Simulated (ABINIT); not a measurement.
# DyO (Pm-3m) in ABINIT: a series of runs, part 2 of 2

ABINIT 10.8.3 (patched build).

### 3 Single point, LDA+U, collinear spin, random start

The input, run.abi:

```
# Pseudopotentials
pp_dirpath "./"
pseudos "Dy.LDA_PW-JTH.xml, O.LDA_PW-JTH.xml"

# Structure
acell 3*1.0 Angstrom
rprim
     2.7706558700     0.0000000000     0.0000000000
     0.0000000000     2.7706558700     0.0000000000
     0.0000000000     0.0000000000     2.7706558700
ntypat 2
znucl 66 8
natom 2
typat 1 2
xred
     0.0000000000     0.0000000000     0.0000000000
     0.5000000000     0.5000000000     0.5000000000

# Plane-wave basis
ecut 23.0
pawecutdg 23.0

# k points
kptopt 1
ngkpt 5 5 5
nshiftk 1
shiftk 0.0 0.0 0.0

# Exchange and correlation
ixc 7

# Bands and occupations
nband 22
occopt 7
tsmear 0.00183747

# Spin
nsppol 2
spinat
     0.0000000000     0.0000000000     5.7100000000
     0.0000000000     0.0000000000     0.0000000000

# DFT+U
usepawu 1
lpawu 3 -1
upawu 2.0 0.0 eV
jpawu 0.0 0.0 eV

# SCF cycle
nstep 100
tolvrs 1.0e-7

# Output
iomode 3
prtwf 0
prteig 0
prtebands 0
prtden 1
prtvha 1
prtvclmb 1
prtpot 1
```

Potentials or basis: JTH PAW LDA v2.0.

The run is started by

```sh
$ abinit run.abi > log 2>&1
```

run.abo:

```text
.Version 10.8.3 of ABINIT
 Symmetries : space group Pm -3 m (#221); Bravais cP (primitive cubic)
================================================================================
 Values of the parameters that define the memory need of the present run
     intxc =       0    ionmov =       0      iscf =      17    lmnmax =      32
     lnmax =       8     mgfft =      24  mpssoang =       4    mqgrid =    3001
     natom =       2  nloc_mem =       2    nspden =       2   nspinor =       1
    nsppol =       2      nsym =      48    n1xccc =       1    ntypat =       2
    occopt =       7   xclevel =       1
       mpw =         772          nfft =       13824          nkpt =          10
 PAW method is used; the additional fine FFT grid is defined by:
   mgfftf=        24    nfftf =     13824
================================================================================
================================================================================

--------------------------------------------------------------------------------
------------- Echo of variables that govern the present computation ------------
--------------------------------------------------------------------------------
 -outvars: echo values of preprocessed input variables --------
            acell      1.8897261259E+00  1.8897261259E+00  1.8897261259E+00 Bohr
              amu      1.62500000E+02  1.59994000E+01
             ecut      2.30000000E+01 Hartree
              ixc           7
         kptrlatt        5    0    0      0    5    0      0    0    5
          kptrlen      2.61789039E+01
            lpawu           3      -1
            natom           2
            nband          22
            ngfft          24      24      24
          ngfftdg          24      24      24
             nkpt          10
[... 309 lines left out ...]
...

--- !EnergyTermsWithPAWCore
iteration_state     : {dtset: 1, }
comment             : 'Components of total free energy, including PAW core contributions'
Total energy        : -1.22243224761933E+04
Total energy DC     : -1.22243224836289E+04
Total energy (eV)   : -3.32640760495122E+05
Total energy DC (eV): -3.32640760697455E+05
...

 Cartesian components of stress tensor (hartree/bohr^3)
  sigma(1 1)= -1.26931976E-03  sigma(3 2)=  0.00000000E+00
  sigma(2 2)= -1.26931976E-03  sigma(3 1)=  0.00000000E+00
  sigma(3 3)= -1.26931976E-03  sigma(2 1)=  0.00000000E+00

-Cartesian components of stress tensor (GPa)         [Pressure=  3.7345E+01 GPa]
- sigma(1 1)= -3.73446767E+01  sigma(3 2)=  0.00000000E+00
- sigma(2 2)= -3.73446767E+01  sigma(3 1)=  0.00000000E+00
- sigma(3 3)= -3.73446767E+01  sigma(2 1)=  0.00000000E+00

== END DATASET(S) ==============================================================
================================================================================

 -outvars: echo values of variables after computation  --------
            acell      1.8897261259E+00  1.8897261259E+00  1.8897261259E+00 Bohr
           etotal     -1.6626412299E+02
            fcart     -0.0000000000E+00 -0.0000000000E+00 -0.0000000000E+00
                      -0.0000000000E+00 -0.0000000000E+00 -0.0000000000E+00
            rprim      2.7706558700E+00  0.0000000000E+00  0.0000000000E+00
                       0.0000000000E+00  2.7706558700E+00  0.0000000000E+00
                       0.0000000000E+00  0.0000000000E+00  2.7706558700E+00
           strten     -1.2693197600E-03 -1.2693197600E-03 -1.2693197600E-03
                       0.0000000000E+00  0.0000000000E+00  0.0000000000E+00
           xangst      0.0000000000E+00  0.0000000000E+00  0.0000000000E+00
                       1.3853279350E+00  1.3853279350E+00  1.3853279350E+00
             xred      0.0000000000E+00  0.0000000000E+00  0.0000000000E+00
                       5.0000000000E-01  5.0000000000E-01  5.0000000000E-01
 Calculation completed.
```

Run time: 37 s. Hardware: 1 thread of Arm Neoverse V1, shared host; peak memory 0.08 GiB.

The run converged, but some of its settings lie outside the range that counts as converged (typed here: k = 5 × 5 × 5; dg_ha = 23; tolvrs = 1e-07), so its numbers aren't taken as properties of the crystal.

What came out:

```yaml
Free_energy: -4524.2773 eV
Pressure: 37.3 GPa
Band_gap_on_the_k_mesh: none (metal or under the smearing width)
Net_moment: 0.42 μB per cell
Site_moments: Dy +0.40; O +0.01 μB
Valence_electrons_inside_the_program's_atomic_spheres: Dy 18.22; O 4.65
```

Caveat: the k mesh is coarse (spacing up to 0.45 Å⁻¹), so the values aren't converged; the magnetic or orbital state may not be the lowest; the pressure on the cell as given is tens of GPa; spin-orbit coupling is left out, which moves the levels of the heavy elements; the moment fell far below its start of 5.71 μB, so a state of higher moment may lie lower in energy.
